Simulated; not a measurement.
# CH3 alone in a box

Aim: the energy and shape of free CH3, as the reference for adsorption energies. It sits in a large box of unequal sides, at the Γ point alone, without symmetry.

Program: an electronic-structure code. Level of theory: DFT PBEsol, scalar-relativistic, plane waves, PAW. These are calculated values, not measurements.

## Step 1: Starting point

Bond lengths: C1–H2 1.028 Å, C1–H3 1.092 Å, C1–H4 1.065 Å. Angles: H2–C1–H3 107.5°, H2–C1–H4 113.9°, H3–C1–H4 106.7°.

Coordinates:

```xyz
4

C     7.5223    7.7330    7.7327
H     8.4926    7.7625    8.0700
H     7.0125    8.6170    8.1224
H     6.9726    6.8874    8.0749
```

## Step 2: Relaxing the molecule

The input, input.yaml:

```yaml
crystal:
  lattice:
    - [15.0, 0.0, 0.0]
    - [0.0, 15.5, 0.0]
    - [0.0, 0.0, 16.0]
  atoms:
    - { symbol: C, position: [0.5014835211, 0.4989027168, 0.4832930724], spin: 1.0 }
    - { symbol: H, position: [0.5661714329, 0.5008087349, 0.504376486] }
    - { symbol: H, position: [0.4675019778, 0.5559382305, 0.5076522082] }
    - { symbol: H, position: [0.4648430682, 0.4443503177, 0.5046782334] }
  symmetry: { detect: false }
basis:
  ecutwfc: 420
kpoints:
  mp_grid: { grid: [1, 1, 1] }
hamiltonian:
  xc: pbesol
scf:
  occupations: { method: gaussian, width: 0.005 }
output:
  forces: true
  eigenvalues: true
  populations: true
magnetization:
  spin_polarized: true
relax:
  adjacent_minimum: "off"
  f_tol: 0.01
  max_steps: 80
```

The program printed:

```text
Warning: RAYON_NUM_THREADS=4 ignored (pool sized by the plan → 4); use --threads N
Engine: dft, x86_64-unknown-linux-gnu
Pseudopotentials: kind: paw
Pseudopotential: C, paw, valence charge 4, recommended cutoff 420 eV (normal), C.paw
Pseudopotential: H, paw, valence charge 1, recommended cutoff 420 eV (normal), H.paw
Functional definition: PBEsol
  exchange = pbesol_x
  correlation = pbesol_c
Crystal: 4 atoms, lattice volume = 3720.000 Å³
Basis set: ecut = 420 eV, 72689 PW (Γ), exchange–correlation on 216×216×216 points (8 copies of the dense FFT grid, shifted against one another)
Bands: 8, of which v1, the nominal top of the filled ones, is band 4 counted from 1 (3 counted from 0)
Symmetry: 1 space group operations
k-points: 1
Non-local potential: C, projectors of the file, l = 0: 2, l = 1: 2, l = 2: 1
Non-local potential: H, projectors of the file, l = 0: 2, l = 1: 1
PAW form: soft (Blöchl's): semilocal exchange-correlation on the pseudo side does not see the compensation charge
PAW frozen core: C, regenerated for the run's functional, and the local potential with it (the file was generated under x = pbe(κ = 0.804, μ = 0.2195149727645171), c = pbe(β = 0.06672455060314922))
PAW one-centre angular grid: C, 110 points (default); XC on 64 Gauss nodes
PAW one-centre angular grid: H, 110 points (default); XC on 64 Gauss nodes
Initial density: superposition of atomic densities (neutral atoms: chi_scale 0, normalization atom)
Starting moments: Σ|m| = 1 μB on 1 of 4 sites
Initial wavefunctions: pseudopotential atomic-orbital guess
Functional: x = pbesol(κ = 0.804, μ = 0.12345679012345678), c = pbesol(β = 0.046)
SCF iter   1: F=—  HF=-293.745784 eV  |F-HF|=—  |Δ(HF+E_count)|=         —  Δρ=7.54e-3 (↑5.97e-3 ↓7.54e-3)  dr2=6.27e0  dr2_m=2.89e-1  M=1.000 μB ∫|m|=1.059 μB  β_m=1.00  ethr=3.10e-3  ⟨swp⟩=13.0  Hψ=226  notcnv=0
preconditioner: auto → Resta (q_TF=auto, 0.959 Å⁻¹)  ε∞=1.0  [insulator: Δε(μ)=1.200 eV  Ē_g=11.702 eV  σ=0.005 eV  W_gap=1.00  n_scr=56 (ndim 8)  ℏωp=1.2 eV  f_vac=0.943  D(μ)=0.00/eV (n_scr^D=0)  ε∞_Penn≈1.0  vacuum switching on, ρ_ref=9.9e-3 e/Å³]
spin=Collinear: Resta preconditioning applied to the charge; magnetization (m = ρ↑ − ρ↓) channel mixes plain (no charge-response kernel on spin).
SCF iter   2: F=—  HF=-292.244755 eV  |F-HF|=—  |Δ(HF+E_count)|=    1.50e0  Δρ=3.39e-3 (↑3.25e-3 ↓3.39e-3)  dr2=1.42e0  dr2_m=2.43e-3  M=1.000 μB ∫|m|=1.063 μB  β_m=1.00  ethr=3.10e-3  ⟨swp⟩=4.5  Hψ=65  notcnv=0  defer=1
SCF iter   3: F=—  HF=-291.762647 eV  |F-HF|=—  |Δ(HF+E_count)|=   4.82e-1  Δρ=1.49e-3 (↑1.49e-3 ↓1.25e-3)  dr2=1.40e-1  dr2_m=2.70e-3  M=1.000 μB ∫|m|=1.065 μB  β_m=0.30  ethr=3.10e-3  ⟨swp⟩=4.5  Hψ=51  notcnv=0  defer=1
SCF iter   4: F=—  HF=-291.718195 eV  |F-HF|=—  |Δ(HF+E_count)|=   4.45e-2  Δρ=2.85e-4 (↑2.79e-4 ↓2.85e-4)  dr2=9.67e-3  dr2_m=2.46e-4  M=1.000 μB ∫|m|=1.064 μB  β_m=1.00  ethr=2.01e-3  ⟨swp⟩=3.0  Hψ=34  notcnv=0  defer=1
SCF iter   5: F=—  HF=-291.718381 eV  |F-HF|=—  |Δ(HF+E_count)|=   1.86e-4  Δρ=1.18e-4 (↑1.18e-4 ↓8.06e-5)  dr2=1.61e-3  dr2_m=4.00e-5  M=1.000 μB ∫|m|=1.064 μB  β_m=0.30  ethr=1.38e-4  ⟨swp⟩=6.0  Hψ=56  notcnv=0  defer=1
SCF iter   6: F=—  HF=-291.718480 eV  |F-HF|=—  |Δ(HF+E_count)|=   9.93e-5  Δρ=3.20e-5 (↑3.20e-5 ↓2.66e-5)  dr2=6.24e-5  dr2_m=9.50e-6  M=1.000 μB ∫|m|=1.064 μB  β_m=1.00  ethr=2.30e-5  ⟨swp⟩=4.0  Hψ=37  notcnv=0  defer=1
SCF iter   7: F=—  HF=-291.718829 eV  |F-HF|=—  |Δ(HF+E_count)|=   3.49e-4  Δρ=1.94e-5 (↑1.94e-5 ↓1.54e-5)  dr2=3.40e-5  dr2_m=1.58e-6  M=1.000 μB ∫|m|=1.064 μB  β_m=0.30  ethr=8.91e-7  ⟨swp⟩=5.0  Hψ=48  notcnv=0  defer=1
SCF iter   8: F=—  HF=-291.718959 eV  |F-HF|=—  |Δ(HF+E_count)|=   1.30e-4  Δρ=4.78e-6 (↑4.60e-6 ↓4.78e-6)  dr2=1.11e-7  dr2_m=6.91e-7  M=1.000 μB ∫|m|=1.064 μB  β_m=0.30  ethr=3.57e-8  ⟨swp⟩=14.0  Hψ=219  notcnv=0
Mixer restart at iter 8: flushing history
spin-set hold released at iteration 8 (site moments contracting): the magnetisation degrees of freedom join the quasi-Newton model from the next iteration; the mixer history was flushed
SCF iter   9: F=—  HF=-291.719033 eV  |F-HF|=—  |Δ(HF+E_count)|=   7.33e-5  Δρ=4.49e-6 (↑3.60e-6 ↓4.49e-6)  dr2=1.06e-7  dr2_m=5.13e-7  M=1.000 μB ∫|m|=1.063 μB  β_m=0.65  ethr=1.58e-9  ⟨swp⟩=9.0  Hψ=96  notcnv=0
SCF iter  10: F=—  HF=-291.719107 eV  |F-HF|=—  |Δ(HF+E_count)|=   7.47e-5  Δρ=2.29e-6 (↑2.29e-6 ↓1.19e-6)  dr2=8.92e-8  dr2_m=9.50e-8  M=1.000 μB ∫|m|=1.063 μB  β_m=0.66  ethr=1.52e-9  ⟨swp⟩=9.5  Hψ=112  notcnv=0
SCF iter  11: F=-291.719107 eV  HF=-291.719107 eV  |F-HF|=1.42e-8  |Δ(HF+E_count)|=   5.68e-8  Δρ=1.11e-6 (↑6.07e-7 ↓1.11e-6)  dr2=1.45e-8  dr2_m=2.44e-8  M=1.000 μB ∫|m|=1.063 μB  ethr=1.27e-9  ⟨swp⟩=3.5  Hψ=54  notcnv=0
SCF 1 converged in 11 iterations: F = -291.719107 eV  dr2 = 1.45e-8
relax step   1: F+E_penalty+E_count = -291.71910732 eV  Δ(F+E_penalty+E_count) = +0.000e0 eV  max|allowed force component| = 2.871e0 eV/Å  Δτ_max = 0.0000 Å  (11 SCF iters, dr2 threshold 2.50e-6 eV, accepted)
Initial density: handed on by an earlier stage of this run
Starting moments: Σ|m| = 1 μB on 1 of 4 sites; this step starts from the density that it was given
Initial wavefunctions: those handed on with the density
iter 1 solved again at ethr=2.28e-3 eV; its pass at ethr=3.10e-3 eV (dr2=1.60e-1 eV) is discarded
SCF iter   1: F=—  HF=-292.006885 eV  |F-HF|=—  |Δ(HF+E_count)|=         —  Δρ=1.64e-3 (↑1.15e-3 ↓1.64e-3)  dr2=1.53e-1  dr2_m=2.41e-2  M=1.000 μB ∫|m|=1.077 μB  β_m=0.30  ethr=2.28e-3  ⟨swp⟩=1.0  Hψ=131  notcnv=0  defer=1
preconditioner: auto → Resta (q_TF=auto, 0.959 Å⁻¹)  ε∞=1.0  [insulator: Δε(μ)=2.790 eV  Ē_g=8.509 eV  σ=0.005 eV  W_gap=1.00  n_scr=56 (ndim 8)  ℏωp=1.4 eV  f_vac=0.957  D(μ)=0.00/eV (n_scr^D=0)  ε∞_Penn≈1.0  vacuum switching on, ρ_ref=5.3e-3 e/Å³]
spin=Collinear: Resta preconditioning applied to the charge; magnetization (m = ρ↑ − ρ↓) channel mixes plain (no charge-response kernel on spin).
SCF iter   2: F=—  HF=-292.014662 eV  |F-HF|=—  |Δ(HF+E_count)|=   7.78e-3  Δρ=9.72e-4 (↑6.43e-4 ↓9.72e-4)  dr2=2.04e-2  dr2_m=1.34e-2  M=1.000 μB ∫|m|=1.076 μB  β_m=0.40  ethr=2.19e-3  ⟨swp⟩=2.5  Hψ=23  notcnv=0  defer=1
SCF iter   3: F=—  HF=-292.054802 eV  |F-HF|=—  |Δ(HF+E_count)|=   4.01e-2  Δρ=4.22e-4 (↑3.30e-4 ↓4.22e-4)  dr2=1.94e-3  dr2_m=3.61e-3  M=1.000 μB ∫|m|=1.078 μB  β_m=0.63  ethr=2.91e-4  ⟨swp⟩=2.5  Hψ=30  notcnv=0  defer=1
SCF iter   4: F=—  HF=-292.063758 eV  |F-HF|=—  |Δ(HF+E_count)|=   8.96e-3  Δρ=3.95e-5 (↑3.95e-5 ↓2.08e-5)  dr2=5.79e-5  dr2_m=2.35e-5  M=1.000 μB ∫|m|=1.080 μB  β_m=0.63  ethr=2.77e-5  ⟨swp⟩=4.5  Hψ=48  notcnv=0  defer=1
iter 5 did not close the SCF: its close was put off for a magnetic moment that had not settled (scf_convergence_deferred on its scf_iter line)
SCF iter   5: F=-292.063773 eV  HF=-292.063768 eV  |F-HF|=5.27e-6  |Δ(HF+E_count)|=   9.86e-6  Δρ=1.45e-5 (↑1.45e-5 ↓1.27e-5)  dr2=5.51e-6  dr2_m=4.11e-6  M=1.000 μB ∫|m|=1.080 μB  β_m=0.79  ethr=8.27e-7  ⟨swp⟩=14.5  Hψ=133  notcnv=0
SCF iter   6: F=-292.063775 eV  HF=-292.063775 eV  |F-HF|=4.36e-8  |Δ(HF+E_count)|=   6.75e-6  Δρ=2.89e-6 (↑2.89e-6 ↓2.35e-6)  dr2=3.91e-7  dr2_m=1.73e-7  M=1.000 μB ∫|m|=1.081 μB  ethr=7.88e-8  ⟨swp⟩=7.5  Hψ=114  notcnv=0
SCF 2 converged in 6 iterations: F = -292.063775 eV  dr2 = 3.91e-7
relax step   2: F+E_penalty+E_count = -292.06377456 eV  Δ(F+E_penalty+E_count) = -3.447e-1 eV  max|allowed force component| = 9.088e-1 eV/Å  Δτ_max = 0.1108 Å  (6 SCF iters, dr2 threshold 1.00e-4 eV, accepted)
iter 1 solved again at ethr=1.04e-3 eV; its pass at ethr=3.10e-3 eV (dr2=7.31e-2 eV) is discarded
SCF iter   1: F=—  HF=-292.017450 eV  |F-HF|=—  |Δ(HF+E_count)|=         —  Δρ=1.74e-3 (↑1.27e-3 ↓1.74e-3)  dr2=7.10e-2  dr2_m=5.19e-2  M=1.000 μB ∫|m|=1.089 μB  β_m=0.30  ethr=1.04e-3  ⟨swp⟩=1.0  Hψ=120  notcnv=0  defer=1
preconditioner: auto → Resta (q_TF=auto, 0.959 Å⁻¹)  ε∞=1.0  [insulator: Δε(μ)=2.470 eV  Ē_g=8.934 eV  σ=0.005 eV  W_gap=1.00  n_scr=56 (ndim 8)  ℏωp=1.4 eV  f_vac=0.958  D(μ)=0.00/eV (n_scr^D=0)  ε∞_Penn≈1.0  vacuum switching on, ρ_ref=5.8e-3 e/Å³]
spin=Collinear: Resta preconditioning applied to the charge; magnetization (m = ρ↑ − ρ↓) channel mixes plain (no charge-response kernel on spin).
SCF iter   2: F=—  HF=-292.073573 eV  |F-HF|=—  |Δ(HF+E_count)|=   5.61e-2  Δρ=1.18e-3 (↑8.28e-4 ↓1.18e-3)  dr2=1.66e-2  dr2_m=2.63e-2  M=1.000 μB ∫|m|=1.089 μB  β_m=0.50  ethr=1.01e-3  ⟨swp⟩=2.5  Hψ=23  notcnv=0  defer=1
SCF iter   3: F=—  HF=-292.135296 eV  |F-HF|=—  |Δ(HF+E_count)|=   6.17e-2  Δρ=2.93e-4 (↑2.32e-4 ↓2.93e-4)  dr2=2.78e-4  dr2_m=2.12e-3  M=1.000 μB ∫|m|=1.090 μB  β_m=0.65  ethr=2.37e-4  ⟨swp⟩=3.0  Hψ=35  notcnv=0  defer=1
SCF iter   4: F=—  HF=-292.140925 eV  |F-HF|=—  |Δ(HF+E_count)|=   5.63e-3  Δρ=4.24e-5 (↑2.97e-5 ↓4.24e-5)  dr2=6.19e-5  dr2_m=2.55e-5  M=1.000 μB ∫|m|=1.092 μB  β_m=0.65  ethr=3.97e-6  ⟨swp⟩=7.5  Hψ=60  notcnv=0  defer=1
iter 5 did not close the SCF: its close was put off for a magnetic moment that had not settled (scf_convergence_deferred on its scf_iter line)
SCF iter   5: F=-292.140957 eV  HF=-292.140952 eV  |F-HF|=5.46e-6  |Δ(HF+E_count)|=   2.69e-5  Δρ=1.88e-5 (↑1.51e-5 ↓1.88e-5)  dr2=8.23e-6  dr2_m=6.94e-6  M=1.000 μB ∫|m|=1.092 μB  β_m=0.74  ethr=7.37e-7  ⟨swp⟩=13.5  Hψ=127  notcnv=0
SCF iter   6: F=-292.140962 eV  HF=-292.140962 eV  |F-HF|=1.36e-7  |Δ(HF+E_count)|=   9.72e-6  Δρ=3.44e-6 (↑3.44e-6 ↓2.18e-6)  dr2=1.70e-7  dr2_m=2.31e-7  M=1.000 μB ∫|m|=1.092 μB  ethr=1.18e-7  ⟨swp⟩=8.0  Hψ=117  notcnv=0
SCF 3 converged in 6 iterations: F = -292.140962 eV  dr2 = 1.70e-7
relax step   3: F+E_penalty+E_count = -292.14096170 eV  Δ(F+E_penalty+E_count) = -7.719e-2 eV  max|allowed force component| = 7.145e-2 eV/Å  Δτ_max = 0.1559 Å  (6 SCF iters, dr2 threshold 5.16e-5 eV, accepted)
SCF iter   1: F=—  HF=-292.141239 eV  |F-HF|=—  |Δ(HF+E_count)|=         —  Δρ=6.42e-5 (↑6.09e-5 ↓6.42e-5)  dr2=3.93e-4  dr2_m=2.50e-5  M=1.000 μB ∫|m|=1.092 μB  β_m=0.30  ethr=1.81e-5  ⟨swp⟩=4.0  Hψ=73  notcnv=0  defer=1
preconditioner: auto → Resta (q_TF=auto, 0.959 Å⁻¹)  ε∞=1.0  [insulator: Δε(μ)=2.341 eV  Ē_g=8.857 eV  σ=0.005 eV  W_gap=1.00  n_scr=56 (ndim 8)  ℏωp=1.4 eV  f_vac=0.958  D(μ)=0.00/eV (n_scr^D=0)  ε∞_Penn≈1.0  vacuum switching on, ρ_ref=5.7e-3 e/Å³]
spin=Collinear: Resta preconditioning applied to the charge; magnetization (m = ρ↑ − ρ↓) channel mixes plain (no charge-response kernel on spin).
SCF iter   2: F=—  HF=-292.141165 eV  |F-HF|=—  |Δ(HF+E_count)|=   7.38e-5  Δρ=3.59e-5 (↑3.09e-5 ↓3.59e-5)  dr2=6.15e-5  dr2_m=1.26e-5  M=1.000 μB ∫|m|=1.092 μB  β_m=0.40  ethr=5.62e-6  ⟨swp⟩=4.0  Hψ=49  notcnv=0  defer=1
SCF iter   3: F=—  HF=-292.141208 eV  |F-HF|=—  |Δ(HF+E_count)|=   4.31e-5  Δρ=1.39e-5 (↑1.28e-5 ↓1.39e-5)  dr2=4.27e-6  dr2_m=3.24e-6  M=1.000 μB ∫|m|=1.093 μB  β_m=0.63  ethr=8.79e-7  ⟨swp⟩=4.0  Hψ=40  notcnv=0  defer=1
iter 4 did not close the SCF: its close was put off for a magnetic moment that had not settled (scf_convergence_deferred on its scf_iter line)
SCF iter   4: F=-292.141219 eV  HF=-292.141219 eV  |F-HF|=5.98e-9  |Δ(HF+E_count)|=   1.09e-5  Δρ=2.14e-6 (↑2.14e-6 ↓2.02e-6)  dr2=3.08e-7  dr2_m=7.96e-8  M=1.000 μB ∫|m|=1.093 μB  β_m=0.64  ethr=4.56e-9  ⟨swp⟩=10.0  Hψ=137  notcnv=0
iter 5 did not close the SCF: its close was put off for a magnetic moment that had not settled (scf_convergence_deferred on its scf_iter line)
SCF iter   5: F=-292.141219 eV  HF=-292.141219 eV  |F-HF|=1.69e-8  |Δ(HF+E_count)|=   1.26e-7  Δρ=6.43e-7 (↑6.43e-7 ↓5.95e-7)  dr2=5.04e-9  dr2_m=1.12e-8  M=1.000 μB ∫|m|=1.093 μB  β_m=0.74  ethr=4.40e-9  ⟨swp⟩=6.5  Hψ=97  notcnv=0
SCF iter   6: F=-292.141219 eV  HF=-292.141219 eV  |F-HF|=1.88e-9  |Δ(HF+E_count)|=   1.99e-8  Δρ=1.79e-7 (↑1.52e-7 ↓1.79e-7)  dr2=7.36e-10  dr2_m=7.29e-10  M=1.000 μB ∫|m|=1.093 μB  ethr=7.20e-11  ⟨swp⟩=2.5  Hψ=58  notcnv=0
SCF 4 converged in 6 iterations: F = -292.141219 eV  dr2 = 7.36e-10
relax step   4: F+E_penalty+E_count = -292.14121947 eV  Δ(F+E_penalty+E_count) = -2.578e-4 eV  max|allowed force component| = 3.032e-2 eV/Å  Δτ_max = 0.0048 Å  (6 SCF iters, dr2 threshold 3.19e-7 eV, accepted)
SCF iter   1: F=—  HF=-292.141245 eV  |F-HF|=—  |Δ(HF+E_count)|=         —  Δρ=1.69e-5 (↑1.66e-5 ↓1.69e-5)  dr2=3.15e-5  dr2_m=9.33e-7  M=1.000 μB ∫|m|=1.092 μB  β_m=0.30  ethr=4.34e-6  ⟨swp⟩=3.0  Hψ=70  notcnv=0  defer=1
preconditioner: auto → Resta (q_TF=auto, 0.959 Å⁻¹)  ε∞=1.0  [insulator: Δε(μ)=2.343 eV  Ē_g=8.891 eV  σ=0.005 eV  W_gap=1.00  n_scr=56 (ndim 8)  ℏωp=1.4 eV  f_vac=0.958  D(μ)=0.00/eV (n_scr^D=0)  ε∞_Penn≈1.0  vacuum switching on, ρ_ref=5.7e-3 e/Å³]
spin=Collinear: Resta preconditioning applied to the charge; magnetization (m = ρ↑ − ρ↓) channel mixes plain (no charge-response kernel on spin).
SCF iter   2: F=—  HF=-292.141266 eV  |F-HF|=—  |Δ(HF+E_count)|=   2.09e-5  Δρ=9.02e-6 (↑7.98e-6 ↓9.02e-6)  dr2=4.84e-6  dr2_m=4.55e-7  M=1.000 μB ∫|m|=1.092 μB  β_m=0.39  ethr=4.50e-7  ⟨swp⟩=3.5  Hψ=47  notcnv=0  defer=1
SCF iter   3: F=—  HF=-292.141267 eV  |F-HF|=—  |Δ(HF+E_count)|=   9.85e-7  Δρ=3.37e-6 (↑3.28e-6 ↓3.37e-6)  dr2=3.79e-7  dr2_m=1.33e-7  M=1.000 μB ∫|m|=1.092 μB  β_m=0.63  ethr=6.92e-8  ⟨swp⟩=2.5  Hψ=29  notcnv=0  defer=1
iter 4 did not close the SCF: its close was put off for a magnetic moment that had not settled (scf_convergence_deferred on its scf_iter line)
SCF iter   4: F=-292.141268 eV  HF=-292.141268 eV  |F-HF|=3.04e-9  |Δ(HF+E_count)|=   9.11e-7  Δρ=4.95e-7 (↑4.95e-7 ↓4.66e-7)  dr2=2.22e-8  dr2_m=2.81e-9  M=1.000 μB ∫|m|=1.092 μB  β_m=0.65  ethr=1.43e-9  ⟨swp⟩=12.0  Hψ=125  notcnv=0
SCF iter   5: F=-292.141268 eV  HF=-292.141268 eV  |F-HF|=8.64e-10  |Δ(HF+E_count)|=   1.20e-8  Δρ=1.32e-7 (↑1.32e-7 ↓1.07e-7)  dr2=3.03e-10  dr2_m=4.15e-10  M=1.000 μB ∫|m|=1.092 μB  ethr=3.17e-10  ⟨swp⟩=6.0  Hψ=89  notcnv=0
SCF 5 converged in 5 iterations: F = -292.141268 eV  dr2 = 3.03e-10
relax step   5: F+E_penalty+E_count = -292.14126800 eV  Δ(F+E_penalty+E_count) = -4.853e-5 eV  max|allowed force component| = 3.542e-4 eV/Å  Δτ_max = 0.0014 Å  (5 SCF iters, accepted)
SCF converged after 5 iterations
Magnetization: 1.0000 μB (4.0000 up, 3.0000 down)
Absolute magnetization: 1.0925 μB (∫|ρ↑−ρ↓|, with the PAW one-centre terms)
Spin contamination: 0.0035 ħ² per cell (⟨S²⟩ above its minimum at these occupations)
Per-site moments (μB) at R_I (Å): [(0.18040552173454197, 0.4491538895506661), (-0.006771290857665397, 0.4491566307440299), (-0.006770560449603024, 0.4491538895506661), (-0.006772475694981975, 0.4491610002514336)]
Free energy (F): -292.141268 eV
Harris-Foulkes:  -292.141268 eV  (|F-HF|=8.64e-10)
Internal energy: -292.141268 eV  (E = F + TS)
E sigma→0 (E₀):  -292.141268 eV
Fermi energy:    -4.146508 eV
--- Per-component energies (eV) ---
  E_band       = -77.644814
  E_kinetic    = 128.845252
  E_local      = -663.907124  (includes V_loc(G=0)·N_el)
  E_nonlocal   = 32.444074
  E_hartree    = 262.474393
  E_xc         = -72.319936
  E_vxc        = -91.108157  (∫ρ·V_xc dr)
  E_paw        = -96.978242  (= ΣΔE_a)
  E_vpaw       = -8.863941  (= ΣTr[D̂ρ^β])
  E_aug_tail   = -0.003956  (compensation charges beyond the density's cutoff)
  E_ewald      = 117.283171
  E_core_change = 0.021101  (= ΣΔE_core)
  E_smearing   = -0.000000  (= −TS)
  E_closure    = -0.000000  (closes the sum)
  Σ components = -292.141268   (vs F -292.141268, Δ=0.00e0)
--- Forces (eV/Å), atoms counted from 1 ---
  atom   1  C     -0.00002771    -0.00036017     0.00011217
  atom   2  H      0.00003269    -0.00014165    -0.00003669
  atom   3  H     -0.00021746     0.00023526    -0.00004042
  atom   4  H      0.00022008     0.00024250    -0.00001962
  max |Σ_I F_I| component: 2.41e-5 eV/Å
--- Band table (eV) ---
  k-point 0 ↑: bands = ["-16.7186", "-10.1159", "-10.1158", "-5.3177", "-0.4067", "0.2263", "0.4280", "0.4315"]
  k-point 0 ↓: bands = ["-15.7937", "-9.7916", "-9.7915", "-2.9753", "-0.2273", "0.2877", "0.4989", "0.5309"]
--- Relaxed structure (5 steps of the walk, 5 accepted, 0 SCFs on fresh bases) ---
  F+E_penalty+E_count = -292.14126800 eV   max|allowed force component| = 3.542e-4 eV/Å
  atoms:
    - { symbol: C, position: [0.4999995970602829, 0.499999807215665, 0.49999721040756956] }
    - { symbol: H, position: [0.5725775084076206, 0.4994448738577587, 0.49882365754153773] }
    - { symbol: H, position: [0.4642385317559452, 0.5610928109392941, 0.5021360807222569] }
    - { symbol: H, position: [0.4631843627761514, 0.43946250788728203, 0.4990430513286357] }
--- Löwdin populations: 4 sites ---
  site symbol       q [e]    m [muB]
     0      C      4.5143     1.0782
     1      H      0.7779    -0.0255
     2      H      0.7779    -0.0255
     3      H      0.7779    -0.0255
  spilling = 0.021726 (of n_electrons = 7.000000)
```

Run time: 52 s. Hardware: 4 threads of an x86-64 CPU, shared host; peak memory 2.1 GiB.

```
step  energy from step 1 (eV)  largest force component (eV/Å)
   1                   0.0000                          2.8708
   2                  -0.3447                          0.9088
   3                  -0.4219                          0.0714
   4                  -0.4221                          0.0303
   5                  -0.4222                          0.0004
```

After: Bond lengths: C1–H2 1.089 Å, C1–H3 1.089 Å, C1–H4 1.089 Å. Angles: H2–C1–H3 120.0°, H2–C1–H4 120.0°, H3–C1–H4 120.0°.

Per atom:

```
atom  moment in the atom's sphere (μB)  Löwdin electrons
  C1                              0.18              4.51
  H2                             -0.01              0.78
  H3                             -0.01              0.78
  H4                             -0.01              0.78
```

The Löwdin counts miss 0.15 of the 7 electrons, which the atomic orbitals do not span, so they are no charges.

## Step 3: Outcome

| quantity | value |
| --- | --- |
| energy | -292.1413 eV |
| shortest bond | 1.089 Å |
| spin moment | 1.00 μB |
| gap between highest filled and lowest empty level | 2.34 eV |

It carries 1.0 μB, that is 1 unpaired electron.
